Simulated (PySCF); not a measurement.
# C2N2Ra (Ra(CN)2): the cost of one run

The runs use PySCF 2.14.0; PBE0, Ra CRENBL with ECP78, C def2-SVP, N def2-SVP; scalar-relativistic core potentials, no spin–orbit coupling.

1 further run of the same task is left out (for a known fault of the program).

## 1. Starting geometry

5 atoms, charge 0, spin multiplicity 1.

Bond lengths: Ra1–C2 2.802 Å, Ra1–C4 2.802 Å, C2–N3 1.170 Å, C4–N5 1.170 Å. Angles: C2–Ra1–C4 131.8°, Ra1–C2–N3 180.0°, Ra1–C4–N5 180.0°.

Coordinates:

```xyz
5
C2N2Ra
Ra    0.0000    0.0000    0.0000
C     2.5580    0.0000    1.1448
N     3.6260    0.0000    1.6227
C    -2.5580    0.0000    1.1448
N    -3.6260    0.0000    1.6227
```

Formal oxidation states: Ra +2.

## 2. SCF at the start, singlet

Input file run.py (the lines that set the calculation):

```python
mol = gto.M(atom='''
Ra     0.00000     0.00000     0.00000
C      2.55800     0.00000     1.14480
N      3.62600     0.00000     1.62270
C     -2.55800     0.00000     1.14480
N     -3.62600     0.00000     1.62270''',
    basis={'Ra': 'CRENBL', 'C': 'def2-SVP', 'N': 'def2-SVP'},
    ecp={'Ra': 'CRENBL'},
    charge=0, spin=0)
mf = dft.RKS(mol, xc='PBE0')
mf.grids.atom_grid = (50, 194)
mf = mf.density_fit()  # fitting sets: Ra AutoAux, C def2-universal-JKFIT, N def2-universal-JKFIT
mf.conv_tol = 1e-08; mf.max_cycle = 55
mf.kernel(dm0)  # dm0: free metal ions and neutral atoms
```

Run with:

```sh
OMP_NUM_THREADS=2 python run.py
```

What time and memory should one allow on 2 threads of Arm Neoverse V1, shared host?

About 2.1 s, with a peak of 0.38 GiB.
